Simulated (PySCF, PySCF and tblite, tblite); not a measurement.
# C5HBrN2O2: a path driven as rotation about a bond, and NMR exchange, part 2 of 2

PySCF and tblite. Atoms count from 0. The steps go on from the part before.

### Step 7. Shieldings, saddle of leg 1: BP86/pcSseg-1

Job settings and geometry (Å):

```
{"job": {"kind": "nmr", "xc": "BP86", "basis": "pcSseg-1", "pop": false}, "charge": 0, "multiplicity": 1}
N      2.428482     0.545678    -1.852109
C      1.956745     0.512101    -0.810618
C      1.309254     0.393167     0.486511
O      1.682982     0.921992     1.492529
C      0.134445    -0.539100     0.389739
Br     0.559628    -2.361097     0.769253
C     -1.116738    -0.168105     0.058167
O     -2.186185    -0.962793    -0.037052
C     -1.333991     1.214408    -0.221711
N     -1.477536     2.326756    -0.444587
H     -1.957085    -1.883007     0.169879
```

The program printed:

```text
coarse grid: 56304 points
cycle   1  E = -3024.8425289982  dE =  6.506e-01  |g| = 1.438e+00  |ddm| = 3.850e+00
cycle   2  E = -3021.0504038538  dE =  3.792e+00  |g| = 4.118e+00  |ddm| = 6.806e+00
cycle   3  E = -3024.9755108611  dE = -3.925e+00  |g| = 7.845e-01  |ddm| = 6.528e+00
cycle   4  E = -3025.0627305283  dE = -8.722e-02  |g| = 5.250e-01  |ddm| = 1.191e+00
cycle   5  E = -3025.0972305184  dE = -3.450e-02  |g| = 3.525e-01  |ddm| = 5.872e-01
cycle   6  E = -3025.1216363205  dE = -2.441e-02  |g| = 1.273e-01  |ddm| = 2.764e-01
cycle   7  E = -3025.1250958752  dE = -3.460e-03  |g| = 3.329e-02  |ddm| = 1.155e-01
cycle   8  E = -3025.1252820278  dE = -1.862e-04  |g| = 2.121e-02  |ddm| = 4.940e-02
cycle   9  E = -3025.1253748373  dE = -9.281e-05  |g| = 5.967e-03  |ddm| = 2.287e-02
cycle  10  E = -3025.1253827052  dE = -7.868e-06  |g| = 9.709e-04  |ddm| = 5.668e-03
final grid: 118888 points
cycle  11  E = -3025.1253636812  dE =  6.427e-07  |g| = 2.018e-03  |ddm| = 3.743e-03
cycle  12  E = -3025.1253540220  dE =  9.659e-06  |g| = 6.681e-03  |ddm| = 6.692e-03
cycle  13  E = -3025.1253643985  dE = -1.038e-05  |g| = 8.842e-04  |ddm| = 5.246e-03
cycle  14  E = -3025.1253645600  dE = -1.615e-07  |g| = 2.178e-04  |ddm| = 8.580e-04
cycle  15  E = -3025.1253645695  dE = -9.532e-09  |g| = 6.338e-05  |ddm| = 2.059e-04
cycle  16  E = -3025.1253645703  dE = -8.322e-10  |g| = 1.565e-05  |ddm| = 5.204e-05
converged SCF energy = -3025.1253645703

GIAO shielding tensors (ppm)
atom      isotropic    diamagn.    paramagn.     s11        s22        s33       span
  0 N      -59.601     338.634    -398.236   -235.928   -163.008    220.132    456.059
  1 C       66.569     263.002    -196.433    -44.958    -34.381    279.047    324.005
  2 C       14.852     243.335    -228.483    -88.983     46.960     86.578    175.561
  3 O     -389.565     394.685    -784.250  -1023.661   -493.247    348.213   1371.874
  4 C       57.384     262.249    -204.865    -16.126     75.548    112.731    128.857
  5 Br    1917.250    3121.037   -1203.787   1239.519   1928.718   2583.513   1343.993
  6 C       48.027     247.730    -199.702    -46.343     76.896    113.528    159.871
  7 O      190.689     383.082    -192.393    132.176    188.005    251.885    119.709
  8 C       68.501     261.485    -192.983    -38.916    -36.471    280.891    319.807
  9 N      -73.772     340.364    -414.137   -238.587   -196.588    213.858    452.444
 10 H       26.052      31.290      -5.238     17.273     28.193     32.690     15.417
```

Wall time 49 s (1 thread of Arm Neoverse V1, shared host); peak memory 0.76 GiB.

This run: HOMO -7.12 eV, LUMO -4.70 eV; dipole 5.01 D.

Orbitals, density, ELF and potential are computed afterwards from the orbital file.

Frontier orbitals at BP86/pcSseg-1, with the share of their density that lies nearest to each atom:

| orbital | energy (eV) | lies on |
| --- | --- | --- |
| HOMO | -7.12 | C4 26 %; Br5 24 %; O7 16 % |
| LUMO | -4.70 | C2 30 %; O3 29 %; N0 16 % |

ELF in a plane through or near 5 of the atoms.

Values, 10 rows by 14 columns:
```
0.00 0.00 0.00 0.00 0.00 0.00 0.00 0.00 0.00 0.00 0.00 0.00 0.00 0.00
0.00 0.00 0.00 0.00 0.00 0.00 0.31 0.72 0.56 0.07 0.00 0.00 0.00 0.00
0.00 0.00 0.00 0.00 0.00 0.11 0.79 0.92 0.83 0.40 0.04 0.00 0.00 0.00
0.00 0.00 0.00 0.00 0.00 0.01 0.39 0.83 0.50 0.63 0.04 0.00 0.00 0.00
0.00 0.00 0.06 0.19 0.25 0.33 0.05 0.28 0.85 0.32 0.51 0.49 0.01 0.00
0.00 0.00 0.12 0.34 0.75 0.27 0.90 0.31 0.69 0.61 0.82 0.44 0.03 0.00
0.00 0.00 0.01 0.06 0.11 0.14 0.30 0.82 0.38 0.06 0.48 0.12 0.00 0.00
0.00 0.00 0.00 0.00 0.00 0.48 0.85 0.68 0.25 0.83 0.29 0.00 0.00 0.00
0.00 0.00 0.00 0.00 0.00 0.35 0.68 0.71 0.62 0.41 0.08 0.00 0.00 0.00
0.00 0.00 0.00 0.00 0.00 0.00 0.01 0.02 0.01 0.00 0.00 0.00 0.00 0.00
```
The map spans 10.6 Å across and 10.7 Å up, centred on the molecule. Atoms in the plane (x, y in Å): C4 (0.1, -0.6), Br5 (0.4, -2.5), C6 (1.1, 0.3), C8 (0.8, 1.6), N9 (0.5, 2.7).

log10 of the density (e/Å³) in the same plane.

Ten even steps from ' ' (-4.0) to '@' (2.1):
```
                                                        
                        ..::::::::....                  
                    ..::----======--::..                
                  ..::--==++++**++==--::::              
                  ..----++**####**++==--::..            
                  ..--==++**##%%****==----..            
          ....::::::----==****####**++==--::..          
      ..::::------------==++**####**++==----::::        
      ..::--======++++++==++++******++++++++==--::      
    ..::----==++**********++****####********====::      
    ..::----==++****##******####************====::      
      ::----==++++********##%%****++++++++++==--::      
      ..::::----======++++******++++========--::..      
        ....::::----====++**####****++==----::..        
              ..::--==++**##@@@@##**++==--::..          
                ..::====++********++==----::            
                ..::--====++++++++====--::..            
                  ..::::----====------::..              
                      ..::::::::::::..                  
                                                        
```
The map spans 10.6 Å across and 10.7 Å up, centred on the molecule. Atoms in the plane (x, y in Å): C4 (0.1, -0.6), Br5 (0.4, -2.5), C6 (1.1, 0.3), C8 (0.8, 1.6), N9 (0.5, 2.7).

On the surface of density 0.002 e/bohr³ the electrostatic potential runs from -1.24 V near N9 to 2.79 V near H10.

### Step 8. Shieldings, end: BP86/pcSseg-1

Job settings and geometry (Å):

```
{"job": {"kind": "nmr", "xc": "BP86", "basis": "pcSseg-1", "pop": false}, "charge": 0, "multiplicity": 1}
N      1.832387     2.105159    -1.104682
C      1.592935     1.175645    -0.482962
C      1.484909    -0.010921     0.352519
O      2.463947    -0.453869     0.906306
C      0.165300    -0.624802     0.479147
Br     0.173367    -2.185039     1.588070
C     -1.015500    -0.233108    -0.074850
O     -2.173841    -0.858687     0.094467
C     -1.118354     0.921325    -0.908125
N     -1.291878     1.829478    -1.581301
H     -2.076141    -1.640907     0.668105
```

The program printed:

```text
coarse grid: 56304 points
cycle   1  E = -3024.8439669852  dE =  6.732e-01  |g| = 1.447e+00  |ddm| = 3.940e+00
cycle   2  E = -3020.2504380244  dE =  4.594e+00  |g| = 4.015e+00  |ddm| = 7.709e+00
cycle   3  E = -3024.6521884393  dE = -4.402e+00  |g| = 1.342e+00  |ddm| = 7.488e+00
cycle   4  E = -3025.0565928645  dE = -4.044e-01  |g| = 5.521e-01  |ddm| = 1.616e+00
cycle   5  E = -3025.0233165849  dE =  3.328e-02  |g| = 6.355e-01  |ddm| = 1.145e+00
cycle   6  E = -3025.1253641515  dE = -1.020e-01  |g| = 2.089e-01  |ddm| = 6.706e-01
cycle   7  E = -3025.1342056100  dE = -8.841e-03  |g| = 1.022e-01  |ddm| = 2.429e-01
cycle   8  E = -3025.1359732160  dE = -1.768e-03  |g| = 4.782e-02  |ddm| = 1.049e-01
cycle   9  E = -3025.1364060559  dE = -4.328e-04  |g| = 2.107e-02  |ddm| = 4.900e-02
cycle  10  E = -3025.1364878299  dE = -8.177e-05  |g| = 8.720e-03  |ddm| = 2.158e-02
cycle  11  E = -3025.1364947428  dE = -6.913e-06  |g| = 7.000e-03  |ddm| = 1.162e-02
cycle  12  E = -3025.1365053340  dE = -1.059e-05  |g| = 1.819e-03  |ddm| = 6.305e-03
cycle  13  E = -3025.1365059783  dE = -6.443e-07  |g| = 5.073e-04  |ddm| = 1.739e-03
final grid: 118888 points
cycle  14  E = -3025.1364955075  dE =  2.365e-07  |g| = 1.213e-03  |ddm| = 2.456e-03
cycle  15  E = -3025.1364914950  dE =  4.012e-06  |g| = 4.177e-03  |ddm| = 5.054e-03
cycle  16  E = -3025.1364957406  dE = -4.246e-06  |g| = 6.650e-04  |ddm| = 3.930e-03
cycle  17  E = -3025.1364958555  dE = -1.149e-07  |g| = 1.131e-04  |ddm| = 5.927e-04
cycle  18  E = -3025.1364958580  dE = -2.568e-09  |g| = 3.863e-05  |ddm| = 1.315e-04
cycle  19  E = -3025.1364958583  dE = -2.610e-10  |g| = 1.292e-05  |ddm| = 3.490e-05
converged SCF energy = -3025.1364958583

GIAO shielding tensors (ppm)
atom      isotropic    diamagn.    paramagn.     s11        s22        s33       span
  0 N      -66.632     338.828    -405.460   -222.946   -214.189    237.237    460.183
  1 C       68.119     264.626    -196.507    -47.127    -32.108    283.592    330.719
  2 C       24.966     240.220    -215.254    -70.859     58.059     87.699    158.558
  3 O     -344.457     392.570    -737.027   -937.643   -418.066    322.338   1259.981
  4 C       38.099     258.180    -220.081     -3.845     47.115     71.027     74.872
  5 Br    2065.698    3120.300   -1054.602   1399.761   2236.547   2560.785   1161.024
  6 C       37.811     245.486    -207.676    -51.182     52.255    112.359    163.542
  7 O      136.070     382.308    -246.238     84.141    107.299    216.769    132.628
  8 C       69.414     261.891    -192.477    -38.742    -35.823    282.807    321.549
  9 N      -93.504     339.999    -433.503   -264.650   -222.610    206.747    471.397
 10 H       24.772      30.938      -6.167     15.391     26.362     32.562     17.171
```

Run time: 46 s. Hardware: 1 thread of Arm Neoverse V1, shared host; peak memory 0.74 GiB.

In short: HOMO -7.45 eV, LUMO -4.58 eV; dipole 5.46 D.

### Step 9. Kinetics and line shapes

Job settings and geometry (Å):

```
{"job": {"smiles": "N#CC(=O)C(Br)=C(O)C#N", "charge": 0, "mult": 1, "motion": "rotation", "what": "diene or enone", "atoms": [2, 4], "drives": [{"terms": [["t", [1, 2, 4, 5], 0.25], ["t", [1, 2, 4, 6], 0.25], ["t", [3, 2, 4, 5], 0.25], ["t", [3, 2, 4, 6], 0.25]], "by": 180, "n": 12}], "study": "path", "level": {"kind": "nmr", "xc": "BP86", "basis": "pcSseg-1"}, "fields": [300, 500, 800], "first": 3, "seed": 182, "kind": "path"}, "charge": 0, "multiplicity": 1}
N      3.531975    -0.363270    -0.683143
C      2.483070     0.031453    -0.455941
C      1.165593     0.576993    -0.165969
O      0.980317     1.764271    -0.025892
C      0.105074    -0.423390    -0.059987
Br     0.545715    -2.269412    -0.304522
C     -1.191277    -0.094629     0.209105
O     -2.192022    -0.953499     0.321365
C     -1.568559     1.271842     0.395210
N     -1.961178     2.333734     0.556396
H     -1.893283    -1.871423     0.187414
```

The program printed:

```text
stationary points (kcal/mol above the start)
  n  kind          group   xTB      DFT    lowest mode
  0  minimum      Cs       0.00     0.00      37.6
  1  saddle       C1       6.95     8.34     -50.7
  2  minimum      Cs       1.78     1.18      21.6

GFN2-xTB energies: T/K, barrier G, reaction G (kcal/mol), k forward, k back (1/s)
 150.00     6.71     1.65   1.06e+03   2.72e+05
 200.00     6.76     1.62    3.4e+05   2.03e+07
 250.00     6.84     1.59    1.1e+07   2.72e+08
 298.15     6.92     1.56   1.05e+08   1.47e+09
 350.00     7.02     1.53   5.99e+08   5.38e+09
 400.00     7.14     1.49    2.1e+09   1.37e+10
 500.00     7.39     1.42   1.23e+10   5.12e+10

BP86/pcSseg-1 + D3(BJ) energies: T/K, barrier G, reaction G (kcal/mol), k forward, k back (1/s)
 150.00     8.10     1.05       9.96        342
 200.00     8.15     1.02   1.03e+04   1.35e+05
 250.00     8.23     0.99    6.7e+05   4.95e+06
 298.15     8.31     0.96      1e+07   5.09e+07
 350.00     8.42     0.93   8.11e+07   3.07e+08
 400.00     8.53     0.89   3.65e+08   1.12e+09
 500.00     8.78     0.82   3.03e+09    6.9e+09
```

Barriers by level (kcal/mol; entropies in cal/(mol K)). Zero-point and thermal terms come from xTB in every row. ΔG‡ leaves symmetry out; the rate counts equivalent paths (a factor of 2); effective ΔG‡, where given, is the barrier that would give that rate by Eyring's equation alone:

| level | ΔE‡ | with zero-point | ΔH‡ | ΔS‡ | ΔG‡ (298 K) | ΔE of reaction | k at 298 K (1/s) | effective ΔG‡ |
| --- | --- | --- | --- | --- | --- | --- | --- | --- |
| GFN2-xTB | 6.95 | 6.65 | 6.34 | -1.9 | 6.92 | 1.78 | 1e+08 | 6.51 |
| BP86/pcSseg-1 + D3(BJ) | 8.34 | 8.05 | 7.73 | -1.9 | 8.31 | 1.18 | 1e+07 | 7.90 |

Sites that the driver pairs across this motion, and where their lines would merge (no couplings; faster rotations or exchange between molecules can average them sooner):

| nucleus | sites: shielding (ppm) | proton frequency (MHz) | spread (Hz) | coalescence (K) | lines at 298 K |
| --- | --- | --- | --- | --- | --- |
| ¹⁷O | O3: -270.5; O3 (end): -344.5 | 800 | 8025 | not given | – |
| ¹³C | C4: 46.3; C4 (end): 38.1 | 800 | 1642 | not given | – |
| ¹⁷O | O7: 145.1; O7 (end): 136.1 | 800 | 978 | not given | – |
| ¹³C | C6: 42.1; C6 (end): 37.8 | 800 | 873 | not given | – |
| ¹⁵N | N9: -82.8; N9 (end): -93.5 | 800 | 865 | not given | – |
| ¹³C | C2: 20.9; C2 (end): 25.0 | 800 | 809 | not given | – |
| ¹⁵N | N0: -58.5; N0 (end): -66.6 | 800 | 663 | not given | – |
| ¹³C | C8: 67.4; C8 (end): 69.4 | 800 | 404 | not given | – |

A dash: the driver gave no coalescence for this row (it judged the minor form too scarce).

Rows that set an atom against itself at the end compare its shielding in the two forms.

Lines of quadrupolar nuclei are broad, so their coalescence could hardly be seen.

### Step 10. Summary of results

The summary covers parts 1 to 2.

| quantity | value |
| --- | --- |
| barrier (BP86/pcSseg-1 + D3(BJ)) | ΔE‡ 8.3, ΔG‡(298 K) 8.3 kcal/mol |
| barrier (GFN2-xTB) | ΔE‡ 7.0 kcal/mol |
| rate at 298 K | 1e+07 s⁻¹ |
| end of the path | 1.2 kcal/mol from the start |

What this shows: DFT puts the top 8.3 kcal/mol above the start (xTB: 7.0); the rate from the DFT barrier is 1e+07 s⁻¹ at 298 K. An error of 1.4 kcal/mol changes that rate tenfold.
